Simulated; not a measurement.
# CdHOF: a trial structure relaxed, part 2 of 3

Where does CdHOF go from the start given, SrCuSF type (P4/nmm, No. 129)?

DFT PBE, scalar-relativistic, plane waves, PAW. The steps go on from the part before.

### 3 A loose first relaxation (candidate A)

File input.yaml:

```yaml
crystal:
  lattice:
    - [3.5056271129, 0.0, 0.0]
    - [0.0, 3.5056271129, 0.0]
    - [0.0, 0.0, 7.6732116205]
  atoms:
    - { symbol: Cd, position: [0.5, 0.0, 0.1677] }
    - { symbol: Cd, position: [0.0, 0.5, 0.8323] }
    - { symbol: H, position: [0.5, 0.5, 0.0] }
    - { symbol: H, position: [0.0, 0.0, 0.0] }
    - { symbol: O, position: [0.5, 0.0, 0.6648], spin: 1.39 }
    - { symbol: O, position: [0.0, 0.5, 0.3352], spin: 1.39 }
    - { symbol: F, position: [0.5, 0.5, 0.5], spin: 0.73 }
    - { symbol: F, position: [0.0, 0.0, 0.5], spin: 0.73 }
basis:
  ecutwfc: 420
kpoints:
  mp_grid: { grid: [6, 6, 2] }
hamiltonian:
  xc: pbe
scf:
  occupations: { method: gaussian, width: 0.1 }
  lower_state_search: "off"
output:
  forces: true
  stress: true
  eigenvalues: true
  populations: true
magnetization:
  spin_polarized: true
relax:
  adjacent_minimum: "off"
  f_tol: 0.04
  max_steps: 70
  cell: { stress_tol: 0.4 }
```

Run with:

```
$ dft run input.yaml --threads 1 --pin off --max-ram 2560MiB --backend cpu --events-out ev --progress --plain --runs-dir out
```

Standard output:

```text
Warning: RAYON_NUM_THREADS=1 ignored (pool sized by the plan → 1); use --threads N
Engine: dft, x86_64-unknown-linux-gnu
Pseudopotentials: kind: paw
Pseudopotential: Cd, paw, valence charge 20, recommended cutoff 420 eV (normal), Cd.paw
Pseudopotential: H, paw, valence charge 1, recommended cutoff 420 eV (normal), H.paw
Pseudopotential: O, paw, valence charge 6, recommended cutoff 420 eV (normal), O.paw
Pseudopotential: F, paw, valence charge 7, recommended cutoff 420 eV (normal), F.paw
Functional definition: PBE
  parameter kappa = 0.804
  parameter beta = 0.06672455060314922
  exchange = pbe_x(kappa = kappa, mu = beta*pi^2/3)
  correlation = pbe_c(beta = beta)
Crystal: 8 atoms, lattice volume = 94.299 Å³
Basis set: ecut = 420 eV, 1861 PW (Γ), exchange–correlation on 48×48×108 points (8 copies of the dense FFT grid, shifted against one another)
Bands: 45, of which v1, the nominal top of the filled ones, is band 34 counted from 1 (33 counted from 0)
Symmetry: 16 space group operations
Space group: P4/nmm (ITA 129), of the structure as read, at distance tolerance 4.6e-5 Å
Magnetic group: BNS 129.411 (UNI 1071), of the structure as read, at distance tolerance 4.6e-5 Å
k-points: 20 of 72
Non-local potential: Cd, projectors of the file, l = 0: 3, l = 1: 2, l = 2: 2, l = 3: 1
Non-local potential: H, projectors of the file, l = 0: 2, l = 1: 1
Non-local potential: O, projectors of the file, l = 0: 2, l = 1: 2, l = 2: 1
Non-local potential: F, projectors of the file, l = 0: 2, l = 1: 2, l = 2: 1
PAW form: soft (Blöchl's): semilocal exchange-correlation on the pseudo side does not see the compensation charge
PAW one-centre angular grid: Cd, 590 points (default); XC on 64 Gauss nodes
PAW one-centre angular grid: H, 110 points (default); XC on 64 Gauss nodes
PAW one-centre angular grid: O, 110 points (default); XC on 64 Gauss nodes
PAW one-centre angular grid: F, 110 points (default); XC on 64 Gauss nodes
Starting moments: Σ|m| = 4.24 μB on 4 of 8 sites
Initial wavefunctions: pseudopotential atomic-orbital guess
Functional: x = pbe(κ = 0.804, μ = 0.2195149727645171), c = pbe(β = 0.06672455060314922)
SCF iter   1: F=—  HF=-19314.161019 eV  |F-HF|=—  |Δ(HF+E_count)|=         —  Δρ=2.65e-1 (↑2.65e-1 ↓2.36e-1)  dr2=5.10e2  dr2_m=1.54e0  M=1.741 μB ∫|m|=1.834 μB  β_m=0.30  ethr=3.10e-3  ⟨swp⟩=8.9  Hψ=7837  notcnv=0
preconditioner: auto → Kerker (q_TF=auto, 2.584 Å⁻¹)  [metal: Δε(μ)=0.038 eV  Ē_g=14.480 eV  σ=0.100 eV  W_gap=0.21  n_scr=30 (ndim 8)  ℏωp=27.6 eV  f_vac=0.020  D(μ)=5.25/eV (n_scr^D=54)]
spin=Collinear: Kerker preconditioning applied to the charge; magnetization (m = ρ↑ − ρ↓) channel mixes plain (no charge-response kernel on spin).
SCF iter   2: F=—  HF=-19287.951290 eV  |F-HF|=—  |Δ(HF+E_count)|=    2.62e1  Δρ=1.55e-1 (↑1.00e-1 ↓1.55e-1)  dr2=7.13e1  dr2_m=9.52e-1  M=3.930 μB ∫|m|=3.997 μB  β_m=0.30  ethr=3.10e-3  ⟨swp⟩=4.0  Hψ=5294  notcnv=0  defer=140
SCF iter   3: F=—  HF=-19279.648998 eV  |F-HF|=—  |Δ(HF+E_count)|=    8.30e0  Δρ=4.37e-2 (↑4.37e-2 ↓4.27e-2)  dr2=1.30e1  dr2_m=8.97e-1  M=4.369 μB ∫|m|=4.622 μB  β_m=1.00  ethr=3.10e-3  ⟨swp⟩=3.0  Hψ=3688  notcnv=0  defer=161
SCF iter   4: F=—  HF=-19278.572545 eV  |F-HF|=—  |Δ(HF+E_count)|=    1.08e0  Δρ=3.43e-2 (↑2.30e-2 ↓3.43e-2)  dr2=8.32e0  dr2_m=1.28e-1  M=4.384 μB ∫|m|=4.708 μB  β_m=0.30  ethr=3.10e-3  ⟨swp⟩=2.9  Hψ=3278  notcnv=0  defer=147
SCF iter   5: F=—  HF=-19277.921211 eV  |F-HF|=—  |Δ(HF+E_count)|=   6.51e-1  Δρ=5.25e-2 (↑1.27e-2 ↓5.25e-2)  dr2=2.58e0  dr2_m=5.12e-1  M=3.959 μB ∫|m|=4.342 μB  β_m=0.30  ethr=3.10e-3  ⟨swp⟩=2.9  Hψ=3322  notcnv=0  defer=146
SCF iter   6: F=—  HF=-19277.955344 eV  |F-HF|=—  |Δ(HF+E_count)|=   3.41e-2  Δρ=4.28e-2 (↑1.59e-2 ↓4.28e-2)  dr2=4.79e0  dr2_m=1.77e-1  M=4.037 μB ∫|m|=4.521 μB  β_m=0.30  ethr=3.10e-3  ⟨swp⟩=2.6  Hψ=3490  notcnv=0  defer=154
SCF iter   7: F=—  HF=-19277.592463 eV  |F-HF|=—  |Δ(HF+E_count)|=   3.63e-1  Δρ=1.24e-2 (↑1.24e-2 ↓4.91e-3)  dr2=3.06e-1  dr2_m=3.25e-2  M=3.972 μB ∫|m|=4.378 μB  β_m=0.30  ethr=3.10e-3  ⟨swp⟩=2.2  Hψ=2449  notcnv=0  defer=123
SCF iter   8: F=—  HF=-19277.587923 eV  |F-HF|=—  |Δ(HF+E_count)|=   4.54e-3  Δρ=1.01e-2 (↑8.40e-3 ↓1.01e-2)  dr2=2.78e-2  dr2_m=6.85e-2  M=3.968 μB ∫|m|=4.356 μB  β_m=0.30  ethr=4.49e-4  ⟨swp⟩=1.9  Hψ=1825  notcnv=0  defer=124
SCF iter   9: F=—  HF=-19277.606503 eV  |F-HF|=—  |Δ(HF+E_count)|=   1.86e-2  Δρ=9.82e-3 (↑6.33e-3 ↓9.82e-3)  dr2=2.72e-2  dr2_m=5.38e-2  M=3.960 μB ∫|m|=4.347 μB  β_m=0.30  ethr=4.09e-5  ⟨swp⟩=2.5  Hψ=2959  notcnv=0  defer=129
SCF iter  10: F=—  HF=-19277.614805 eV  |F-HF|=—  |Δ(HF+E_count)|=   8.30e-3  Δρ=4.85e-3 (↑4.85e-3 ↓4.68e-3)  dr2=1.16e-3  dr2_m=1.92e-2  M=3.969 μB ∫|m|=4.369 μB  β_m=0.30  ethr=3.99e-5  ⟨swp⟩=1.6  Hψ=1919  notcnv=0  defer=129
Mixer restart at iter 10: flushing history
spin-set hold released at iteration 10 (site moments contracting): the magnetisation degrees of freedom join the quasi-Newton model from the next iteration; the mixer history was flushed
SCF iter  11: F=—  HF=-19277.619111 eV  |F-HF|=—  |Δ(HF+E_count)|=   4.31e-3  Δρ=4.47e-3 (↑3.52e-3 ↓4.47e-3)  dr2=1.92e-3  dr2_m=1.36e-2  M=3.969 μB ∫|m|=4.376 μB  β_m=0.65  ethr=1.71e-6  ⟨swp⟩=1.7  Hψ=2115  notcnv=0  defer=129
SCF iter  12: F=—  HF=-19277.625669 eV  |F-HF|=—  |Δ(HF+E_count)|=   6.56e-3  Δρ=1.81e-3 (↑1.81e-3 ↓1.52e-3)  dr2=7.49e-3  dr2_m=1.42e-4  M=3.970 μB ∫|m|=4.394 μB  β_m=0.59  ethr=1.71e-6  ⟨swp⟩=2.2  Hψ=2718  notcnv=0  defer=129
SCF iter  13: F=—  HF=-19277.625363 eV  |F-HF|=—  |Δ(HF+E_count)|=   3.06e-4  Δρ=5.06e-4 (↑3.09e-4 ↓5.06e-4)  dr2=5.81e-4  dr2_m=8.72e-5  M=3.970 μB ∫|m|=4.403 μB  β_m=0.76  ethr=1.71e-6  ⟨swp⟩=2.0  Hψ=2438  notcnv=0  defer=130
SCF iter  14: F=—  HF=-19277.625404 eV  |F-HF|=—  |Δ(HF+E_count)|=   4.09e-5  Δρ=1.69e-4 (↑9.73e-5 ↓1.69e-4)  dr2=7.48e-5  dr2_m=3.92e-6  M=3.971 μB ∫|m|=4.408 μB  β_m=0.74  ethr=8.55e-7  ⟨swp⟩=1.4  Hψ=1810  notcnv=0  defer=133
SCF iter  15: F=—  HF=-19277.625455 eV  |F-HF|=—  |Δ(HF+E_count)|=   5.04e-5  Δρ=4.70e-5 (↑4.33e-5 ↓4.70e-5)  dr2=1.20e-5  dr2_m=2.76e-7  M=3.971 μB ∫|m|=4.410 μB  β_m=0.83  ethr=1.10e-7  ⟨swp⟩=2.3  Hψ=2370  notcnv=0  defer=135
SCF iter  16: F=—  HF=-19277.625456 eV  |F-HF|=—  |Δ(HF+E_count)|=   1.43e-6  Δρ=1.95e-5 (↑1.70e-5 ↓1.95e-5)  dr2=1.09e-6  dr2_m=5.08e-8  M=3.971 μB ∫|m|=4.410 μB  β_m=0.91  ethr=1.77e-8  ⟨swp⟩=1.5  Hψ=1835  notcnv=0  defer=135
SCF iter  17: F=—  HF=-19277.625456 eV  |F-HF|=—  |Δ(HF+E_count)|=   3.51e-7  Δρ=9.07e-6 (↑7.14e-6 ↓9.07e-6)  dr2=3.46e-7  dr2_m=4.11e-9  M=3.971 μB ∫|m|=4.410 μB  β_m=0.85  ethr=1.60e-9  ⟨swp⟩=2.0  Hψ=2681  notcnv=0  defer=135
iter 18 did not close the SCF: its close was put off until two iterations running show no level that it waits for move by more than its bar (scf_convergence_deferred on its scf_iter line)
SCF iter  18: F=-19277.625456 eV  HF=-19277.625456 eV  |F-HF|=2.02e-9  |Δ(HF+E_count)|=   1.42e-8  Δρ=3.15e-6 (↑2.00e-6 ↓3.15e-6)  dr2=3.29e-8  dr2_m=1.69e-9  M=3.971 μB ∫|m|=4.410 μB  β_m=0.93  ethr=1.47e-10  ⟨swp⟩=9.0  Hψ=8872  notcnv=0
iter 19 did not close the SCF: its close was put off until two iterations running show no level that it waits for move by more than its bar (scf_convergence_deferred on its scf_iter line)
SCF iter  19: F=-19277.625456 eV  HF=-19277.625456 eV  |F-HF|=2.64e-9  |Δ(HF+E_count)|=   1.82e-8  Δρ=1.09e-6 (↑5.97e-7 ↓1.09e-6)  dr2=4.62e-9  dr2_m=1.69e-10  M=3.971 μB ∫|m|=4.410 μB  β_m=0.96  ethr=4.84e-11  ⟨swp⟩=1.7  Hψ=4688  notcnv=0
SCF iter  20: F=-19277.625456 eV  HF=-19277.625456 eV  |F-HF|=5.46e-10  |Δ(HF+E_count)|=  5.42e-10  Δρ=4.89e-7 (↑2.20e-7 ↓4.89e-7)  dr2=7.86e-10  dr2_m=2.94e-11  M=3.971 μB ∫|m|=4.410 μB  ethr=6.79e-12  ⟨swp⟩=1.1  Hψ=3839  notcnv=0
SCF 1 converged in 20 iterations: F = -19277.625456 eV  dr2 = 7.86e-10
relax step   1: F+E_penalty+E_count = -19277.62545637 eV  Δ(F+E_penalty+E_count) = +0.000e0 eV  max|allowed force component| = 1.669e0 eV/Å  Δτ_max = 0.0000 Å  P = -0.370 GPa  Ω = 94.299 Å³  (20 SCF iters, dr2 threshold 1.00e-7 eV, accepted)
[... from here on, the SCF cycles and remarks between the steps are left out ...]
relax step   2: F+E_penalty+E_count = -19278.75119507 eV  Δ(F+E_penalty+E_count) = -1.126e0 eV  max|allowed force component| = 1.693e0 eV/Å  Δτ_max = 0.1904 Å  P = -1.283 GPa  Ω = 90.164 Å³  energy of the carried Pulay correction = +1.626e-2 eV  (11 SCF iters, dr2 threshold 8.00e-7 eV, accepted)
relax step   3: F+E_penalty+E_count = -19279.69441078 eV  Δ(F+E_penalty+E_count) = -9.432e-1 eV  max|allowed force component| = 1.610e0 eV/Å  Δτ_max = 0.1983 Å  P = -1.798 GPa  Ω = 87.490 Å³  energy of the carried Pulay correction = +2.716e-2 eV  (10 SCF iters, dr2 threshold 8.00e-7 eV, accepted)
relax step   4: F+E_penalty+E_count = -19280.65456960 eV  Δ(F+E_penalty+E_count) = -9.602e-1 eV  max|allowed force component| = 1.499e0 eV/Å  Δτ_max = 0.1968 Å  P = -0.320 GPa  Ω = 85.063 Å³  energy of the carried Pulay correction = +3.735e-2 eV  (16 SCF iters, dr2 threshold 8.00e-7 eV, accepted)
relax step   5: F+E_penalty+E_count = -19281.98899257 eV  Δ(F+E_penalty+E_count) = -1.334e0 eV  max|allowed force component| = 2.763e0 eV/Å  Δτ_max = 0.1965 Å  P = -4.138 GPa  Ω = 84.947 Å³  energy of the carried Pulay correction = +3.784e-2 eV  (21 SCF iters, dr2 threshold 8.00e-7 eV, accepted)
relax step   6: F+E_penalty+E_count = -19283.55071872 eV  Δ(F+E_penalty+E_count) = -1.562e0 eV  max|allowed force component| = 2.940e0 eV/Å  Δτ_max = 0.1950 Å  P = -2.867 GPa  Ω = 82.840 Å³  energy of the carried Pulay correction = +4.692e-2 eV  (12 SCF iters, dr2 threshold 8.00e-7 eV, accepted)
relax step   7: F+E_penalty+E_count = -19284.70200901 eV  Δ(F+E_penalty+E_count) = -1.151e0 eV  max|allowed force component| = 2.638e0 eV/Å  Δτ_max = 0.1952 Å  P = -2.662 GPa  Ω = 81.713 Å³  energy of the carried Pulay correction = +5.186e-2 eV  (10 SCF iters, dr2 threshold 8.00e-7 eV, accepted)
relax step   8: F+E_penalty+E_count = -19285.57702264 eV  Δ(F+E_penalty+E_count) = -8.750e-1 eV  max|allowed force component| = 2.119e0 eV/Å  Δτ_max = 0.1950 Å  P = -2.371 GPa  Ω = 80.400 Å³  energy of the carried Pulay correction = +5.771e-2 eV  (10 SCF iters, dr2 threshold 8.00e-7 eV, accepted)
relax step   9: F+E_penalty+E_count = -19286.24146324 eV  Δ(F+E_penalty+E_count) = -6.644e-1 eV  max|allowed force component| = 1.506e0 eV/Å  Δτ_max = 0.2000 Å  P = -2.552 GPa  Ω = 79.058 Å³  energy of the carried Pulay correction = +6.376e-2 eV  (10 SCF iters, dr2 threshold 8.00e-7 eV, accepted)
relax step  10: F+E_penalty+E_count = -19286.65769024 eV  Δ(F+E_penalty+E_count) = -4.162e-1 eV  max|allowed force component| = 6.970e-1 eV/Å  Δτ_max = 0.1950 Å  P = +1.766 GPa  Ω = 76.361 Å³  energy of the carried Pulay correction = +7.624e-2 eV  (9 SCF iters, dr2 threshold 8.00e-7 eV, accepted)
relax step  11: F+E_penalty+E_count = -19286.82305320 eV  Δ(F+E_penalty+E_count) = -1.654e-1 eV  max|allowed force component| = 6.452e-1 eV/Å  Δτ_max = 0.1949 Å  P = +1.220 GPa  Ω = 77.774 Å³  energy of the carried Pulay correction = +6.966e-2 eV  (9 SCF iters, dr2 threshold 8.00e-7 eV, accepted)
relax step  12: F+E_penalty+E_count = -19286.85618577 eV  Δ(F+E_penalty+E_count) = -3.313e-2 eV  max|allowed force component| = 7.225e-2 eV/Å  Δτ_max = 0.0402 Å  P = -0.983 GPa  Ω = 79.786 Å³  energy of the carried Pulay correction = +6.047e-2 eV  (9 SCF iters, dr2 threshold 8.00e-7 eV, accepted)
relax step  13: F+E_penalty+E_count = -19286.86822692 eV  Δ(F+E_penalty+E_count) = -1.204e-2 eV  max|allowed force component| = 1.342e-1 eV/Å  Δτ_max = 0.0260 Å  P = +0.886 GPa  Ω = 79.518 Å³  energy of the carried Pulay correction = +6.168e-2 eV  (9 SCF iters, dr2 threshold 8.00e-7 eV, accepted)
relax step  14: F+E_penalty+E_count = -19286.87312487 eV  Δ(F+E_penalty+E_count) = -4.898e-3 eV  max|allowed force component| = 4.495e-2 eV/Å  Δτ_max = 0.0212 Å  P = +0.011 GPa  Ω = 79.604 Å³  energy of the carried Pulay correction = +6.129e-2 eV  (8 SCF iters, dr2 threshold 8.00e-7 eV, accepted)
relax step  15: F+E_penalty+E_count = -19286.87297296 eV  Δ(F+E_penalty+E_count) = +1.519e-4 eV  max|allowed force component| = 2.214e-3 eV/Å  Δτ_max = 0.0040 Å  P = -0.007 GPa  Ω = 79.690 Å³  energy of the carried Pulay correction = +6.090e-2 eV  (8 SCF iters, dr2 threshold 1.26e-7 eV, accepted)
relax step  16: F+E_penalty+E_count = -19286.85718957 eV  Δ(F+E_penalty+E_count) = +1.578e-2 eV  max|allowed force component| = 2.497e-3 eV/Å  Δτ_max = 0.0000 Å  P = -0.434 GPa  Ω = 79.690 Å³  stress off target by 6.66e-1 GPa  SCF on the basis re-selected at this cell (its energy is not comparable with the rows above)  (6 SCF iters)
relax step  17: F+E_penalty+E_count = -19286.85896356 eV  Δ(F+E_penalty+E_count) = -1.774e-3 eV  max|allowed force component| = 5.212e-3 eV/Å  Δτ_max = 0.0044 Å  P = +0.018 GPa  Ω = 79.377 Å³  energy of the carried Pulay correction = +1.273e-3 eV  (7 SCF iters, dr2 threshold 8.00e-7 eV, accepted)
relax step  18: F+E_penalty+E_count = -19286.85773437 eV  Δ(F+E_penalty+E_count) = +1.229e-3 eV  max|allowed force component| = 5.082e-3 eV/Å  Δτ_max = 0.0000 Å  P = -0.010 GPa  Ω = 79.377 Å³  stress off target by 2.90e-2 GPa  SCF on the basis re-selected at this cell (its energy is not comparable with the rows above)  (4 SCF iters)
basis re-selected at this cell: Δ(F+E_penalty+E_count) = +1.229e-3 eV, ΔP = -0.028 GPa vs the last step (what re-selecting the basis moved, of the pressure what is left beyond the Pulay correction that the steps carried, after the strain that the cell walked since its last selection, with what the two solves' SCF thresholds leave and, on support functions, any second-order correction that the steps lacked; it is no measure of the basis error at this ecutwfc). This SCF's stress stands 2.90e-2 GPa from its target on what of the cell is left free (relax.cell.stress_tol is 4.00e-1 GPa) and its largest allowed force component is 5.08e-3 eV/Å (relax.f_tol is 4.00e-2 eV/Å): within both
SCF converged after 4 iterations
Magnetization: 0.0000 μB (34.0000 up, 34.0000 down)
Absolute magnetization: 0.0000 μB (∫|ρ↑−ρ↓|, with the PAW one-centre terms)
Spin contamination: 0.0000 ħ² per cell (⟨S²⟩ above its minimum at these occupations)
Per-site moments (μB) at R_I (Å): [(-2.4674594441139785e-8, 0.924406687649974), (-2.4674594581271345e-8, 0.9244066876499737), (-6.180890999045656e-7, 0.7571933486717894), (-6.180890998944229e-7, 0.7571933486717894), (8.019304232973082e-7, 0.7571933486717896), (8.019304233226659e-7, 0.7571933486717894), (-1.822355367344121e-8, 0.9456552020797245), (-1.8223553595508973e-8, 0.9456552020797245)]
Free energy (F): -19286.857734 eV
Harris-Foulkes:  -19286.857734 eV  (|F-HF|=2.91e-11)
Internal energy: -19286.857551 eV  (E = F + TS)
E sigma→0 (E₀):  -19286.857643 eV
Entropy (-TS):   -0.000184 eV (-0.023 meV/atom)
Fermi energy:    8.776964 eV
--- Per-component energies (eV) ---
  E_band       = -897.212718
  E_kinetic    = 1788.351475
  E_local      = -7914.738235  (includes V_loc(G=0)·N_el)
  E_nonlocal   = 318.150250
  E_hartree    = 3527.332946
  E_xc         = -673.409025
  E_vxc        = -852.743179  (∫ρ·V_xc dr)
  E_paw        = -8887.847360  (= ΣΔE_a)
  E_vpaw       = -1290.906458  (= ΣTr[D̂ρ^β])
  E_aug_tail   = 0.007549  (compensation charges beyond the density's cutoff)
  E_ewald      = -7444.705151
  E_smearing   = -0.000184  (= −TS)
  E_closure    = 0.000000  (closes the sum)
  Σ components = -19286.857734   (vs F -19286.857734, Δ=0.00e0)
--- Forces (eV/Å), atoms counted from 1 ---
  atom   1  Cd     0.00000000     0.00000000    -0.00508178
  atom   2  Cd     0.00000000     0.00000000     0.00508178
  atom   3  H      0.00000000     0.00000000     0.00000000
  atom   4  H      0.00000000     0.00000000    -0.00000000
  atom   5  O      0.00000000     0.00000000     0.00223629
  atom   6  O      0.00000000     0.00000000    -0.00223629
  atom   7  F      0.00000000     0.00000000    -0.00000000
  atom   8  F      0.00000000     0.00000000     0.00000000
  max |Σ_I F_I| component: 0.00e0 eV/Å
--- Stress (GPa, compression-positive) ---
       -0.029039       0.000000       0.000000
        0.000000      -0.029039       0.000000
        0.000000       0.000000       0.027512
  P = ⅓ Tr σ = -0.0102 GPa (-0.102 kbar)
--- Band table (eV; the first three rows and the last of 40) ---
  k-point 0 ↑: bands = ["-91.6709", "-91.6708", "-52.8025", "-52.8025", "-52.8021", "-52.8021", "-52.7023", "-52.7007", "-13.8906", "-12.7271", "-8.6282", "-6.7656", "1.4133", "1.4869", "1.4869", "1.9817", "2.0956", "2.1102", "2.2904", "2.2904", "2.4211", "2.4622", "3.1625", "4.9309", "4.9309", "6.4708", "6.6065", "6.6393", "6.8792", "6.8792", "6.8969", "6.8969", "8.4752", "8.4752", "8.9295", "9.3123", "13.2059", "14.0738", "19.8197", "19.8197", "20.3481", "20.6033", "21.8552", "21.8552", "22.0420"]
[... 3 lines left out ...]
--- Relaxed structure (16 steps of the walk, 16 accepted, 2 SCFs on fresh bases) ---
  F+E_penalty+E_count = -19286.85773437 eV   max|allowed force component| = 5.082e-3 eV/Å   (the final SCF, on the basis selected at the relaxed cell)
  cell:  # Å, volume = 79.3773 Å³
    - [3.5250158827133755, 4.820810138773152e-34, 0.0]
    - [-1.112494647409189e-34, 3.5250158827133755, 0.0]
    - [0.0, 0.0, 6.388138717944951]
  atoms:
    - { symbol: Cd, position: [0.49999999999999994, 2.2038420544711134e-34, 0.27051462122341335] }
    - { symbol: Cd, position: [-4.02079601779645e-34, 0.49999999999999994, 0.7294853787765866] }
    - { symbol: H, position: [0.49999999999999994, 0.49999999999999994, 1.2716734576041442e-19] }
    - { symbol: H, position: [3.05686189089685e-34, -4.3067203333797426e-35, 1.271673457604147e-19] }
    - { symbol: O, position: [0.49999999999999994, 3.7676991802190286e-35, 0.9197104185596049] }
    - { symbol: O, position: [-1.125808131060307e-34, 0.49999999999999994, 0.08028958144039501] }
    - { symbol: F, position: [0.49999999999999994, 0.49999999999999994, 0.49999999999999994] }
    - { symbol: F, position: [4.965868595790739e-35, -5.213415946534687e-35, 0.49999999999999994] }
--- Löwdin populations: 8 sites ---
  site symbol       q [e]    m [muB]
     0     Cd     18.4983    -0.0000
     1     Cd     18.4983    -0.0000
     2      H      0.7839    -0.0000
     3      H      0.7839    -0.0000
     4      O      6.8504     0.0000
     5      O      6.8504     0.0000
     6      F      7.6947    -0.0000
     7      F      7.6947    -0.0000
  spilling = 0.005078 (of n_electrons = 68.000000)
```

Run time: 3 min. Hardware: 1 thread of Intel Xeon Platinum 8488C (Sapphire Rapids), shared host; peak memory 0.51 GiB.

Step by step:

```
step  energy from step 1 (eV/cell)  largest force component (eV/Å)  pressure (GPa)  volume (Å³)
   1                        0.0000                          1.6691           -0.37        94.30
   2                       -1.1257                          1.6930           -1.28        90.16
   3                       -2.0690                          1.6102           -1.80        87.49
   4                       -3.0291                          1.4986           -0.32        85.06
   5                       -4.3635                          2.7633           -4.14        84.95
   6                       -5.9253                          2.9396           -2.87        82.84
   7                       -7.0766                          2.6382           -2.66        81.71
   8                       -7.9516                          2.1193           -2.37        80.40
   9                       -8.6160                          1.5059           -2.55        79.06
  10                       -9.0322                          0.6970            1.77        76.36
  11                       -9.1976                          0.6452            1.22        77.77
  12                       -9.2307                          0.0723           -0.98        79.79
  13                       -9.2428                          0.1342            0.89        79.52
  14                       -9.2477                          0.0450            0.01        79.60
  15                       -9.2475                          0.0022           -0.01        79.69
  16                       -9.2317                          0.0025           -0.43        79.69
  17                       -9.2335                          0.0052            0.02        79.38
  18                       -9.2323                          0.0051           -0.01        79.38
```

Step 1 is the start. Steps 16, 18 each repeat the geometry before them on a plane-wave basis chosen anew, so the energy can jump there without any move.

|  | before | after | change |
| --- | --- | --- | --- |
| a (Å) | 3.506 | 3.525 | +0.6 % |
| b (Å) | 3.506 | 3.525 | +0.6 % |
| c (Å) | 7.673 | 6.388 | -16.7 % |
| volume (Å³/atom) | 11.79 | 9.92 | -15.8 % |
| shortest distance (Å) | 2.161 | 1.836 | -15.1 % |
| space group (0.01 Å) | P4/nmm | P4/nmm | same |

Forces and stress were held to the start's 16 operations: a distortion of lower symmetry was not tested.

Site by site:

```
atom  Löwdin electrons
 Cd1             18.50
 Cd2             18.50
  H3              0.78
  H4              0.78
  O5              6.85
  O6              6.85
  F7              7.69
  F8              7.69
```

The Löwdin counts miss 0.35 of the 68 electrons, which the atomic orbitals do not span, so they are no charges.

[end of part 2 of 3]
